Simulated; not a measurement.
**CF (SMILES [C]F) at UBCCD(T)/cc-pVTZ**

What is the electronic atomisation energy of CF at UBCCD(T)/cc-pVTZ? 

Program for the calculation: unnamed code.

36 further runs of the same task are left out: 36 set aside as unsound or not needed.

## (1) The structure to begin with

The species is CF (2 atoms), meant as a doublet with charge 0. As SMILES, `[C]F`. The coordinates come from a PBE0-D4/def2-TZVP relaxation.

Bond lengths: C1–F2 1.268 Å.

## (2) A single-point energy at UBCCD(T)/cc-pVTZ

Input file molecule.yaml:

```yaml
crystal:
  periodic: [false, false, false]
  atoms:
    - {symbol: C, position_ang: [-0.000000, 0.000000, 0.003080]}
    - {symbol: F, position_ang: [0.000000, -0.000000, 1.271320]}
basis:
  gaussian: {orbitals: cc-pVTZ}
magnetization: {spin_polarized: true, initial_magnetization: 1}
correlation: {method: bccd_t, frozen_orbitals: {C: 1, F: 1}}
accuracy: high
scf: {omitted_lower_state_checks: [cluster_reference, increment]}
```

On the command line:

```sh
dft run molecule.yaml --threads 1 --pin off --max-ram 3480MiB --events-out events.jsonl --progress --plain --runs-dir runs
```

Output:

```text
Warning: RAYON_NUM_THREADS=1 ignored (pool sized by the plan → 1); use --threads N
[... 13 lines left out ...]
2 core orbitals not correlated: weight in the atoms' cores, before any rotation towards them, 1.000 or more for the frozen orbitals, at most 0.000 for the correlated occupied ones
[... 26 lines left out ...]
Total energy: -3744.41496090 eV, -137.6047117574 hartree
Checks for a lower state left out: cluster_reference, increment
```

Run time: 5.1 s. Hardware: 1 thread of Arm Neoverse V1, shared host; peak memory 0.36 GiB.

## (3) The C atom at the same level

Input file run.yaml:

```yaml
basis:
  gaussian:
    orbitals: cc-pVTZ
crystal:
  periodic: [false, false, false]
  atoms:
    - {symbol: C, position_ang: [0.000000, 0.000000, 0.000000]}
scf:
  omitted_lower_state_checks: [cluster_reference, increment]
correlation:
  method: bccd_t
  frozen_orbitals: {C: 1}
magnetization:
  spin_polarized: true
  initial_magnetization: 2
accuracy: high
```

Run the same way, it converges to -37.78076 Eh (log not shown).

## (4) The F atom

Input file in.yaml:

```yaml
crystal:
  periodic: [false, false, false]
  atoms:
    - symbol: F
      position_ang: [0.000000, 0.000000, 0.000000]
basis:
  gaussian:
    orbitals: cc-pVTZ
magnetization:
  spin_polarized: true
  initial_magnetization: 1
correlation:
  method: bccd_t
  frozen_orbitals: {F: 1}
accuracy: high
scf:
  omitted_lower_state_checks: [cluster_reference, increment]
```

Run the same way, it converges to -99.62036 Eh (log not shown).

## (5) Summary of results

At UBCCD(T)/cc-pVTZ, 2 core orbitals frozen:

```
                                             quantity          value
                               molecule: total energy  -137.60471 Eh
molecule: correlation energy (2 core orbitals frozen)     -379.7 mEh
                             molecule: (T) correction     -14.49 mEh
          molecule: ⟨S²⟩ of the reference determinant          0.762
                                 C atom: total energy   -37.78076 Eh
   C atom: correlation energy (1 core orbital frozen)      -89.2 mEh
                               C atom: (T) correction      -2.08 mEh
            C atom: ⟨S²⟩ of the reference determinant          2.009
                                 F atom: total energy   -99.62036 Eh
   F atom: correlation energy (1 core orbital frozen)     -214.8 mEh
                               F atom: (T) correction      -3.73 mEh
            F atom: ⟨S²⟩ of the reference determinant          0.753
                        electronic atomisation energy       5.540 eV
```

In words: Taking the molecule apart into free atoms costs 5.54 eV (535 kJ/mol), before zero-point energy and without spin-orbit coupling. The triples (molecule) make up 3.8 % of the correlation energy. The triples (C atom) make up 2.3 % of the correlation energy. The triples (F atom) make up 1.7 % of the correlation energy.
